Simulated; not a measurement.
# Sn2H6Pt: a trial structure relaxed, part 2 of 3

The task: take a trial cell of Sn2H6Pt to zero force and stress.

DFT PBE, scalar-relativistic, plane waves, PAW. The steps go on from the part before.

**3. Coarse relaxation**

input.yaml reads:

```yaml
crystal:
  lattice:
    - [0.0, 4.24234835, 4.24234835]
    - [4.24234835, 0.0, 4.24234835]
    - [4.24234835, 4.24234835, 0.0]
  atoms:
    - { symbol: Sn, position: [0.25, 0.25, 0.25] }
    - { symbol: Sn, position: [0.75, 0.75, 0.75] }
    - { symbol: H, position: [0.75, 0.25, 0.25] }
    - { symbol: H, position: [0.25, 0.75, 0.75] }
    - { symbol: H, position: [0.25, 0.75, 0.25] }
    - { symbol: H, position: [0.75, 0.25, 0.75] }
    - { symbol: H, position: [0.25, 0.25, 0.75] }
    - { symbol: H, position: [0.75, 0.75, 0.25] }
    - { symbol: Pt, position: [0.0, 0.0, 0.0] }
basis:
  ecutwfc: 420
kpoints:
  mp_grid: { grid: [4, 4, 4] }
hamiltonian:
  xc: pbe
scf:
  occupations: { method: gaussian, width: 0.1 }
  lower_state_search: "off"
output:
  forces: true
  stress: true
  eigenvalues: true
relax:
  adjacent_minimum: "off"
  f_tol: 0.04
  max_steps: 70
  cell: { stress_tol: 0.4 }
```

Launch:

```bash
$ dft run input.yaml --threads 1 --pin off --max-ram 2048MiB --backend cpu --events-out ev --progress --plain --runs-dir out
```

The log of the run:

```text
Warning: RAYON_NUM_THREADS=1 ignored (pool sized by the plan → 1); use --threads N
Engine: dft, x86_64-unknown-linux-gnu
Pseudopotentials: kind: paw
Pseudopotential: Sn, paw, valence charge 14, recommended cutoff 420 eV (normal), Sn.paw
Pseudopotential: H, paw, valence charge 1, recommended cutoff 420 eV (normal), H.paw
Pseudopotential: Pt, paw, valence charge 18, recommended cutoff 420 eV (normal), Pt.paw
Functional definition: PBE
  parameter kappa = 0.804
  parameter beta = 0.06672455060314922
  exchange = pbe_x(kappa = kappa, mu = beta*pi^2/3)
  correlation = pbe_c(beta = beta)
Crystal: 9 atoms, lattice volume = 152.703 Å³
Basis set: ecut = 420 eV, 2975 PW (Γ), exchange–correlation on 90×90×90 points (8 copies of the dense FFT grid, shifted against one another)
Bands: 35, of which v1, the nominal top of the filled ones, is band 26 counted from 1 (25 counted from 0)
Symmetry: 48 space group operations
Space group: Fm-3m (ITA 225), of the structure as read, at distance tolerance 5.3e-5 Å
k-points: 8 of 64
Non-local potential: Sn, projectors of the file, l = 0: 2, l = 1: 2, l = 2: 2, l = 3: 2
Non-local potential: H, projectors of the file, l = 0: 2, l = 1: 1
Non-local potential: Pt, projectors of the file, l = 0: 3, l = 1: 2, l = 2: 2, l = 3: 1
PAW form: soft (Blöchl's): semilocal exchange-correlation on the pseudo side does not see the compensation charge
PAW one-centre angular grid: Sn, 590 points (default); XC on 64 Gauss nodes
PAW one-centre angular grid: H, 110 points (default); XC on 64 Gauss nodes
PAW one-centre angular grid: Pt, 590 points (default); XC on 64 Gauss nodes
Initial density: superposition of atomic densities (neutral atoms: chi_scale 0, normalization atom), corrected by the library's trained network
Initial wavefunctions: pseudopotential atomic-orbital guess
Functional: x = pbe(κ = 0.804, μ = 0.2195149727645171), c = pbe(β = 0.06672455060314922)
SCF iter   1: F=—  HF=-24659.848707 eV  |F-HF|=—  |Δ(HF+E_count)|=         —  Δρ=8.84e-3  dr2=1.20e-1  ethr=1.77e-3  ⟨swp⟩=7.8  Hψ=1223  notcnv=0
preconditioner: auto → LDOS  [metal: Δε(μ)=0.026 eV  Ē_g=6.304 eV  σ=0.100 eV  W_gap=0.14  n_scr=26 (ndim 8)  ℏωp=14.7 eV  f_vac=0.018  D(μ)=5.42/eV (n_scr^D=50)  β→1.0]
SCF iter   2: F=—  HF=-24659.830958 eV  |F-HF|=—  |Δ(HF+E_count)|=   1.77e-2  Δρ=2.94e-3  dr2=3.03e-2  ethr=2.32e-4  ⟨swp⟩=1.2  Hψ=346  notcnv=0  defer=3
SCF iter   3: F=—  HF=-24659.828336 eV  |F-HF|=—  |Δ(HF+E_count)|=   2.62e-3  Δρ=1.55e-3  dr2=5.01e-3  ethr=5.83e-5  ⟨swp⟩=2.0  Hψ=447  notcnv=0  defer=3
SCF iter   4: F=—  HF=-24659.827647 eV  |F-HF|=—  |Δ(HF+E_count)|=   6.90e-4  Δρ=6.52e-4  dr2=8.51e-4  ethr=9.63e-6  ⟨swp⟩=2.0  Hψ=413  notcnv=0  defer=3
SCF iter   5: F=—  HF=-24659.827470 eV  |F-HF|=—  |Δ(HF+E_count)|=   1.76e-4  Δρ=2.36e-4  dr2=1.44e-4  ethr=1.64e-6  ⟨swp⟩=2.0  Hψ=355  notcnv=0  defer=3
SCF iter   6: F=—  HF=-24659.827462 eV  |F-HF|=—  |Δ(HF+E_count)|=   8.60e-6  Δρ=2.93e-5  dr2=2.23e-6  ethr=2.77e-7  ⟨swp⟩=2.0  Hψ=333  notcnv=0  defer=3
SCF iter   7: F=—  HF=-24659.827520 eV  |F-HF|=—  |Δ(HF+E_count)|=   5.83e-5  Δρ=1.15e-5  dr2=2.51e-7  ethr=4.28e-9  ⟨swp⟩=2.0  Hψ=367  notcnv=0  defer=3
SCF iter   8: F=-24659.827520 eV  HF=-24659.827520 eV  |F-HF|=9.12e-9  |Δ(HF+E_count)|=   9.53e-9  Δρ=2.29e-6  dr2=7.24e-9  ethr=1.92e-10  ⟨swp⟩=10.0  Hψ=1200  notcnv=0
SCF 1 converged in 8 iterations: F = -24659.827520 eV  dr2 = 7.24e-9
relax step   1: F+E_penalty+E_count = -24659.82752023 eV  Δ(F+E_penalty+E_count) = +0.000e0 eV  max|allowed force component| = 1.511e0 eV/Å  Δτ_max = 0.0000 Å  P = -14.179 GPa  Ω = 152.703 Å³  (8 SCF iters, dr2 threshold 1.00e-7 eV, accepted)
Crystal: 9 atoms, lattice volume = 131.200 Å³
Basis set: ecut = 420 eV, 2637 PW (Γ), exchange–correlation on 90×90×90 points (8 copies of the dense FFT grid, shifted against one another)
Initial density: handed on by an earlier stage of this run
Initial wavefunctions: those handed on with the density
iter 1 solved again at ethr=1.20e-3 eV; its pass at ethr=3.10e-3 eV (dr2=6.26e-1 eV) is discarded
SCF iter   1: F=—  HF=-24662.813386 eV  |F-HF|=—  |Δ(HF+E_count)|=         —  Δρ=1.97e-2  dr2=6.28e-1  ethr=1.20e-3  ⟨swp⟩=1.0  Hψ=1636  notcnv=0
preconditioner: auto → LDOS  [metal: Δε(μ)=0.065 eV  Ē_g=7.329 eV  σ=0.100 eV  W_gap=0.35  n_scr=26 (ndim 8)  ℏωp=15.9 eV  f_vac=0.017  D(μ)=5.61/eV (n_scr^D=58)  β→1.0]
SCF iter   2: F=—  HF=-24662.713805 eV  |F-HF|=—  |Δ(HF+E_count)|=   9.96e-2  Δρ=5.35e-3  dr2=7.58e-2  ethr=1.20e-3  ⟨swp⟩=2.0  Hψ=428  notcnv=0
SCF iter   3: F=—  HF=-24662.706332 eV  |F-HF|=—  |Δ(HF+E_count)|=   7.47e-3  Δρ=4.36e-3  dr2=4.18e-2  ethr=1.46e-4  ⟨swp⟩=2.1  Hψ=455  notcnv=0  defer=4
SCF iter   4: F=—  HF=-24662.700420 eV  |F-HF|=—  |Δ(HF+E_count)|=   5.91e-3  Δρ=1.01e-3  dr2=3.87e-3  ethr=8.05e-5  ⟨swp⟩=1.8  Hψ=331  notcnv=0  defer=4
SCF iter   5: F=—  HF=-24662.699880 eV  |F-HF|=—  |Δ(HF+E_count)|=   5.40e-4  Δρ=1.81e-4  dr2=7.34e-5  ethr=7.43e-6  ⟨swp⟩=2.0  Hψ=313  notcnv=0  defer=4
SCF iter   6: F=—  HF=-24662.699947 eV  |F-HF|=—  |Δ(HF+E_count)|=   6.74e-5  Δρ=9.66e-5  dr2=1.25e-5  ethr=1.41e-7  ⟨swp⟩=2.0  Hψ=448  notcnv=0  defer=4
SCF iter   7: F=—  HF=-24662.699942 eV  |F-HF|=—  |Δ(HF+E_count)|=   5.21e-6  Δρ=2.19e-5  dr2=9.67e-7  ethr=2.40e-8  ⟨swp⟩=2.0  Hψ=445  notcnv=0  defer=4
SCF iter   8: F=-24662.699943 eV  HF=-24662.699943 eV  |F-HF|=8.71e-9  |Δ(HF+E_count)|=   6.08e-7  Δρ=5.38e-6  dr2=6.09e-8  ethr=1.73e-9  ⟨swp⟩=9.0  Hψ=1165  notcnv=0
SCF 2 converged in 8 iterations: F = -24662.699943 eV  dr2 = 6.09e-8
relax step   2: F+E_penalty+E_count = -24662.69994280 eV  Δ(F+E_penalty+E_count) = -2.872e0 eV  max|allowed force component| = 1.195e0 eV/Å  Δτ_max = 0.1430 Å  P = -9.637 GPa  Ω = 131.200 Å³  energy of the carried Pulay correction = +1.061e-2 eV  (8 SCF iters, dr2 threshold 9.00e-7 eV, accepted)
Crystal: 9 atoms, lattice volume = 116.464 Å³
Basis set: ecut = 420 eV, 2229 PW (Γ), exchange–correlation on 90×90×90 points (8 copies of the dense FFT grid, shifted against one another)
iter 1 solved again at ethr=5.08e-4 eV; its pass at ethr=3.10e-3 eV (dr2=2.64e-1 eV) is discarded
SCF iter   1: F=—  HF=-24663.593867 eV  |F-HF|=—  |Δ(HF+E_count)|=         —  Δρ=2.00e-2  dr2=2.67e-1  ethr=5.08e-4  ⟨swp⟩=1.1  Hψ=1535  notcnv=0
preconditioner: auto → LDOS  [insulator: Δε(μ)=0.227 eV  Ē_g=16.435 eV  σ=0.100 eV  W_gap=0.86  n_scr=26 (ndim 8)  ℏωp=22.8 eV  f_vac=0.030  D(μ)=2.01/eV (n_scr^D=14)  ε∞_Penn≈2.9  β→1.0]
SCF iter   2: F=—  HF=-24663.557112 eV  |F-HF|=—  |Δ(HF+E_count)|=   3.68e-2  Δρ=7.64e-3  dr2=6.50e-2  ethr=5.08e-4  ⟨swp⟩=2.0  Hψ=552  notcnv=0
SCF iter   3: F=—  HF=-24663.538417 eV  |F-HF|=—  |Δ(HF+E_count)|=   1.87e-2  Δρ=1.57e-3  dr2=2.27e-3  ethr=1.25e-4  ⟨swp⟩=2.0  Hψ=601  notcnv=0  defer=1
SCF iter   4: F=—  HF=-24663.538118 eV  |F-HF|=—  |Δ(HF+E_count)|=   2.99e-4  Δρ=2.61e-4  dr2=7.48e-5  ethr=4.36e-6  ⟨swp⟩=2.0  Hψ=469  notcnv=0  defer=1
SCF iter   5: F=—  HF=-24663.538200 eV  |F-HF|=—  |Δ(HF+E_count)|=   8.20e-5  Δρ=1.02e-4  dr2=7.61e-6  ethr=1.44e-7  ⟨swp⟩=2.0  Hψ=450  notcnv=0  defer=1
SCF iter   6: F=-24663.538199 eV  HF=-24663.538199 eV  |F-HF|=1.16e-7  |Δ(HF+E_count)|=   1.44e-6  Δρ=1.31e-5  dr2=1.83e-7  ethr=1.73e-9  ⟨swp⟩=10.0  Hψ=1364  notcnv=0
SCF 3 converged in 6 iterations: F = -24663.538199 eV  dr2 = 1.83e-7
relax step   3: F+E_penalty+E_count = -24663.53819874 eV  Δ(F+E_penalty+E_count) = -8.383e-1 eV  max|allowed force component| = 7.872e-1 eV/Å  Δτ_max = 0.1950 Å  P = +5.208 GPa  Ω = 116.464 Å³  energy of the carried Pulay correction = +1.886e-2 eV  (6 SCF iters, dr2 threshold 9.00e-7 eV, accepted)
Crystal: 9 atoms, lattice volume = 119.426 Å³
Basis set: ecut = 420 eV, 2277 PW (Γ), exchange–correlation on 90×90×90 points (8 copies of the dense FFT grid, shifted against one another)
iter 1 solved again at ethr=8.99e-5 eV; its pass at ethr=3.10e-3 eV (dr2=4.67e-2 eV) is discarded
SCF iter   1: F=—  HF=-24663.654758 eV  |F-HF|=—  |Δ(HF+E_count)|=         —  Δρ=7.99e-3  dr2=4.67e-2  ethr=8.99e-5  ⟨swp⟩=1.0  Hψ=1523  notcnv=0
preconditioner: auto → LDOS  [metal: Δε(μ)=0.081 eV  Ē_g=16.018 eV  σ=0.100 eV  W_gap=0.42  n_scr=26 (ndim 8)  ℏωp=22.5 eV  f_vac=0.028  D(μ)=4.30/eV (n_scr^D=26)  β→1.0]
SCF iter   2: F=—  HF=-24663.651772 eV  |F-HF|=—  |Δ(HF+E_count)|=   2.99e-3  Δρ=3.18e-3  dr2=1.52e-2  ethr=8.98e-5  ⟨swp⟩=2.0  Hψ=418  notcnv=0
SCF iter   3: F=—  HF=-24663.649164 eV  |F-HF|=—  |Δ(HF+E_count)|=   2.61e-3  Δρ=8.21e-4  dr2=2.16e-3  ethr=2.92e-5  ⟨swp⟩=2.0  Hψ=345  notcnv=0
SCF iter   4: F=—  HF=-24663.648823 eV  |F-HF|=—  |Δ(HF+E_count)|=   3.41e-4  Δρ=4.87e-4  dr2=4.48e-4  ethr=4.15e-6  ⟨swp⟩=2.0  Hψ=307  notcnv=0
SCF iter   5: F=—  HF=-24663.648805 eV  |F-HF|=—  |Δ(HF+E_count)|=   1.76e-5  Δρ=7.37e-5  dr2=1.39e-5  ethr=8.61e-7  ⟨swp⟩=2.0  Hψ=337  notcnv=0
SCF iter   6: F=-24663.648805 eV  HF=-24663.648805 eV  |F-HF|=1.74e-7  |Δ(HF+E_count)|=   3.37e-7  Δρ=2.12e-5  dr2=4.48e-7  ethr=1.73e-9  ⟨swp⟩=5.0  Hψ=1357  notcnv=0
SCF 4 converged in 6 iterations: F = -24663.648805 eV  dr2 = 4.48e-7
relax step   4: F+E_penalty+E_count = -24663.64880471 eV  Δ(F+E_penalty+E_count) = -1.106e-1 eV  max|allowed force component| = 3.377e-1 eV/Å  Δτ_max = 0.0911 Å  P = -1.725 GPa  Ω = 119.426 Å³  energy of the carried Pulay correction = +1.713e-2 eV  (6 SCF iters, dr2 threshold 9.00e-7 eV, accepted)
Crystal: 9 atoms, lattice volume = 118.619 Å³
iter 1 solved again at ethr=9.02e-6 eV; its pass at ethr=3.10e-3 eV (dr2=4.69e-3 eV) is discarded
SCF iter   1: F=—  HF=-24663.687250 eV  |F-HF|=—  |Δ(HF+E_count)|=         —  Δρ=2.66e-3  dr2=4.92e-3  ethr=9.02e-6  ⟨swp⟩=2.2  Hψ=1280  notcnv=0
preconditioner: auto → LDOS  [insulator: Δε(μ)=0.138 eV  Ē_g=16.162 eV  σ=0.100 eV  W_gap=0.66  n_scr=26 (ndim 8)  ℏωp=22.6 eV  f_vac=0.030  D(μ)=3.29/eV (n_scr^D=14)  ε∞_Penn≈3.0  β→1.0]
SCF iter   2: F=—  HF=-24663.686755 eV  |F-HF|=—  |Δ(HF+E_count)|=   4.95e-4  Δρ=9.56e-4  dr2=1.23e-3  ethr=9.02e-6  ⟨swp⟩=2.0  Hψ=398  notcnv=0
SCF iter   3: F=—  HF=-24663.686515 eV  |F-HF|=—  |Δ(HF+E_count)|=   2.39e-4  Δρ=1.89e-4  dr2=7.28e-5  ethr=2.37e-6  ⟨swp⟩=2.0  Hψ=473  notcnv=0
SCF iter   4: F=—  HF=-24663.686575 eV  |F-HF|=—  |Δ(HF+E_count)|=   5.92e-5  Δρ=7.40e-5  dr2=1.06e-5  ethr=1.40e-7  ⟨swp⟩=2.0  Hψ=491  notcnv=0
SCF iter   5: F=-24663.686573 eV  HF=-24663.686573 eV  |F-HF|=2.11e-7  |Δ(HF+E_count)|=   1.44e-6  Δρ=1.15e-5  dr2=3.31e-7  ethr=1.73e-9  ⟨swp⟩=5.4  Hψ=1276  notcnv=0
SCF 5 converged in 5 iterations: F = -24663.686573 eV  dr2 = 3.31e-7
relax step   5: F+E_penalty+E_count = -24663.68657302 eV  Δ(F+E_penalty+E_count) = -3.777e-2 eV  max|allowed force component| = 3.956e-2 eV/Å  Δτ_max = 0.0313 Å  P = +0.258 GPa  Ω = 118.619 Å³  energy of the carried Pulay correction = +1.760e-2 eV  (5 SCF iters, dr2 threshold 9.00e-7 eV, accepted)
Basis set: ecut = 420 eV, 2277 PW (Γ), exchange–correlation on 80×80×80 points (8 copies of the dense FFT grid, shifted against one another)
Initial wavefunctions: pseudopotential atomic-orbital guess (no wavefunctions were taken with the density)
iter 1 solved again at ethr=1.20e-7 eV; its pass at ethr=3.10e-3 eV (dr2=6.26e-5 eV) is discarded
SCF iter   1: F=—  HF=-24663.673559 eV  |F-HF|=—  |Δ(HF+E_count)|=         —  Δρ=4.76e-4  dr2=3.18e-5  ethr=1.20e-7  ⟨swp⟩=3.9  Hψ=1932  notcnv=0
preconditioner: auto → LDOS  [insulator: Δε(μ)=0.139 eV  Ē_g=16.150 eV  σ=0.100 eV  W_gap=0.66  n_scr=26 (ndim 8)  ℏωp=22.6 eV  f_vac=0.031  D(μ)=3.28/eV (n_scr^D=14)  ε∞_Penn≈3.0  β→1.0]
SCF iter   2: F=—  HF=-24663.673713 eV  |F-HF|=—  |Δ(HF+E_count)|=   1.53e-4  Δρ=5.39e-5  dr2=1.82e-6  ethr=6.12e-8  ⟨swp⟩=2.0  Hψ=492  notcnv=0
SCF iter   3: F=—  HF=-24663.673719 eV  |F-HF|=—  |Δ(HF+E_count)|=   6.52e-6  Δρ=1.91e-5  dr2=3.33e-7  ethr=3.50e-9  ⟨swp⟩=2.0  Hψ=491  notcnv=0
SCF iter   4: F=—  HF=-24663.673719 eV  |F-HF|=—  |Δ(HF+E_count)|=   1.37e-7  Δρ=4.58e-6  dr2=1.87e-8  ethr=6.41e-10  ⟨swp⟩=2.0  Hψ=459  notcnv=0
SCF iter   5: F=-24663.673719 eV  HF=-24663.673719 eV  |F-HF|=4.51e-10  |Δ(HF+E_count)|=   4.70e-9  Δρ=7.84e-7  dr2=7.56e-10  ethr=1.11e-11  ⟨swp⟩=5.8  Hψ=1039  notcnv=0
SCF 6 converged in 5 iterations: F = -24663.673719 eV  dr2 = 7.56e-10
relax step   6: F+E_penalty+E_count = -24663.67371900 eV  Δ(F+E_penalty+E_count) = +1.285e-2 eV  max|allowed force component| = 3.840e-2 eV/Å  Δτ_max = 0.0000 Å  P = +0.208 GPa  Ω = 118.619 Å³  stress off target by 2.08e-1 GPa  SCF on the basis re-selected at this cell (its energy is not comparable with the rows above)  (5 SCF iters)
basis re-selected at this cell: Δ(F+E_penalty+E_count) = +1.285e-2 eV, ΔP = -0.050 GPa vs the last step (what re-selecting the basis moved, of the pressure what is left beyond the Pulay correction that the steps carried, after the strain that the cell walked since its last selection, with what the two solves' SCF thresholds leave and, on support functions, any second-order correction that the steps lacked; it is no measure of the basis error at this ecutwfc). The dense FFT grid was sized anew with the basis: this SCF ran on 40×40×40 points, the steps before it on 45×45×45, so part of this shift can come from that change (see relax.cell in the input reference). This SCF's stress stands 2.08e-1 GPa from its target on what of the cell is left free (relax.cell.stress_tol is 4.00e-1 GPa) and its largest allowed force component is 3.84e-2 eV/Å (relax.f_tol is 4.00e-2 eV/Å): within both
SCF converged after 5 iterations
Free energy (F): -24663.673719 eV
Harris-Foulkes:  -24663.673719 eV  (|F-HF|=4.51e-10)
Internal energy: -24663.657282 eV  (E = F + TS)
E sigma→0 (E₀):  -24663.665500 eV
Entropy (-TS):   -0.016437 eV (-1.826 meV/atom)
Fermi energy:    8.154309 eV
--- Per-component energies (eV) ---
  E_band       = -683.330885
  E_kinetic    = 1082.269884
  E_local      = -5178.932099  (includes V_loc(G=0)·N_el)
  E_nonlocal   = 137.706336
  E_hartree    = 2412.505490
  E_xc         = -1080.908278
  E_vxc        = -563.572267  (∫ρ·V_xc dr)
  E_paw        = -17718.653762  (= ΣΔE_a)
  E_vpaw       = -985.804728  (= ΣTr[D̂ρ^β])
  E_aug_tail   = -0.006508  (compensation charges beyond the density's cutoff)
  E_ewald      = -4317.638343
  E_smearing   = -0.016437  (= −TS)
  E_closure    = 0.000000  (closes the sum)
  Σ components = -24663.673719   (vs F -24663.673719, Δ=0.00e0)
--- Forces (eV/Å), atoms counted from 1 ---
  atom   1  Sn    -0.00000000    -0.00000000    -0.00000000
  atom   2  Sn     0.00000000     0.00000000     0.00000000
  atom   3  H     -0.03839635     0.00000000     0.00000000
  atom   4  H      0.03839635    -0.00000000    -0.00000000
  atom   5  H     -0.00000000    -0.03839635    -0.00000000
  atom   6  H      0.00000000     0.03839635     0.00000000
  atom   7  H     -0.00000000    -0.00000000    -0.03839635
  atom   8  H      0.00000000     0.00000000     0.03839635
  atom   9  Pt    -0.00000000    -0.00000000    -0.00000000
  max |Σ_I F_I| component: 4.16e-17 eV/Å
--- Stress (GPa, compression-positive) ---
        0.208477      -0.000000      -0.000000
       -0.000000       0.208477      -0.000000
       -0.000000      -0.000000       0.208477
  P = ⅓ Tr σ = 0.2085 GPa (2.085 kbar)
--- Band table (eV; the first three rows and the last of 8) ---
  k-point 0: bands = ["-91.9290", "-46.1420", "-46.1420", "-46.1420", "-14.3802", "-14.3802", "-14.3608", "-14.3608", "-14.3608", "-14.3400", "-14.3400", "-14.3400", "-14.3281", "-14.3281", "-2.9294", "0.7325", "0.7325", "2.1700", "3.1489", "3.1489", "3.1489", "4.0049", "4.0049", "4.0049", "4.2794", "7.7441", "7.7441", "7.7441", "8.9361", "8.9361", "8.9361", "10.7771", "10.7771", "11.4483", "17.5494"]
  k-point 1: bands = ["-91.9290", "-46.1420", "-46.1420", "-46.1420", "-14.3725", "-14.3725", "-14.3580", "-14.3574", "-14.3574", "-14.3427", "-14.3427", "-14.3426", "-14.3356", "-14.3356", "-2.4939", "0.6798", "0.6798", "0.9754", "2.4552", "3.1993", "3.1993", "3.9276", "3.9276", "3.9297", "4.8532", "8.0718", "8.0718", "8.5150", "8.5150", "8.9280", "9.7695", "11.7152", "11.7152", "12.8853", "15.7061"]
  k-point 2: bands = ["-91.9290", "-46.1420", "-46.1420", "-46.1420", "-14.3541", "-14.3541", "-14.3540", "-14.3540", "-14.3516", "-14.3498", "-14.3498", "-14.3495", "-14.3495", "-14.3489", "-1.6251", "-0.4650", "0.6244", "0.6244", "1.9282", "3.4174", "3.4174", "3.6647", "3.6647", "4.5114", "4.5793", "7.8682", "7.8682", "9.1700", "9.1700", "10.3521", "11.2827", "11.7262", "11.7262", "12.5834", "15.7543"]
  k-point 7: bands = ["-91.9290", "-46.1420", "-46.1420", "-46.1420", "-14.3677", "-14.3677", "-14.3574", "-14.3552", "-14.3490", "-14.3490", "-14.3444", "-14.3434", "-14.3401", "-14.3401", "-0.6345", "-0.1178", "-0.1178", "0.3734", "0.7241", "2.7006", "3.4072", "3.4072", "3.6080", "5.2422", "5.2422", "8.1031", "8.3247", "9.9860", "9.9860", "10.5133", "11.0478", "11.2213", "11.6754", "15.0784", "15.0784"]
--- Relaxed structure (5 steps of the walk, 5 accepted, 1 SCFs on fresh bases) ---
  F+E_penalty+E_count = -24663.67371900 eV   max|allowed force component| = 3.840e-2 eV/Å   (the final SCF, on the basis selected at the relaxed cell)
  cell:  # Å, volume = 118.6192 Å³
    - [-3.057222969397748e-34, 3.8997941398053726, 3.8997941398053726]
    - [3.8997941398053726, 2.891623603634286e-33, 3.8997941398053726]
    - [3.8997941398053726, 3.8997941398053726, 6.7513679435866534e-34]
  atoms:
    - { symbol: Sn, position: [0.25, 0.25, 0.25] }
    - { symbol: Sn, position: [0.75, 0.75, 0.75] }
    - { symbol: H, position: [0.782774015558451, 0.21722598444154895, 0.21722598444154895] }
    - { symbol: H, position: [0.21722598444154873, 0.7827740155584513, 0.7827740155584513] }
    - { symbol: H, position: [0.21722598444154895, 0.782774015558451, 0.21722598444154895] }
    - { symbol: H, position: [0.7827740155584513, 0.21722598444154873, 0.7827740155584513] }
    - { symbol: H, position: [0.21722598444154892, 0.21722598444154892, 0.782774015558451] }
    - { symbol: H, position: [0.7827740155584513, 0.7827740155584513, 0.21722598444154873] }
    - { symbol: Pt, position: [1.8173618664418406e-19, 1.999098053086029e-18, -9.086809332209213e-19] }
```

It took 12 s on 1 thread of Intel Xeon 6975P-C (Granite Rapids), shared host; peak memory 0.49 GiB.

The steps of the relaxation:

| step | E - E(step 1) (eV/cell) | largest force component (eV/Å) | pressure (GPa) | volume (Å³) |
| --- | --- | --- | --- | --- |
| 1 | 0.0000 | 1.5108 | -14.18 | 152.70 |
| 2 | -2.8724 | 1.1953 | -9.64 | 131.20 |
| 3 | -3.7107 | 0.7872 | 5.21 | 116.46 |
| 4 | -3.8213 | 0.3377 | -1.72 | 119.43 |
| 5 | -3.8591 | 0.0396 | 0.26 | 118.62 |
| 6 | -3.8462 | 0.0384 | 0.21 | 118.62 |

Step 1 is the start. Step 6 repeats the geometry before it on a plane-wave basis chosen anew for that cell, so its energy need not be comparable with the rows above.

Lengths and angles in the start's conventional setting:

|  | before | after | change |
| --- | --- | --- | --- |
| a (Å) | 8.485 | 7.800 | -8.1 % |
| b (Å) | 8.485 | 7.800 | -8.1 % |
| c (Å) | 8.485 | 7.800 | -8.1 % |
| volume (Å³/atom) | 16.97 | 13.18 | -22.3 % |
| shortest distance (Å) | 2.121 | 1.694 | -20.1 % |
| space group (0.01 Å) | Fm-3m | Fm-3m | same |

Forces and stress were held to the start's 48 operations: a distortion of lower symmetry was not tested.

[end of part 2 of 3]
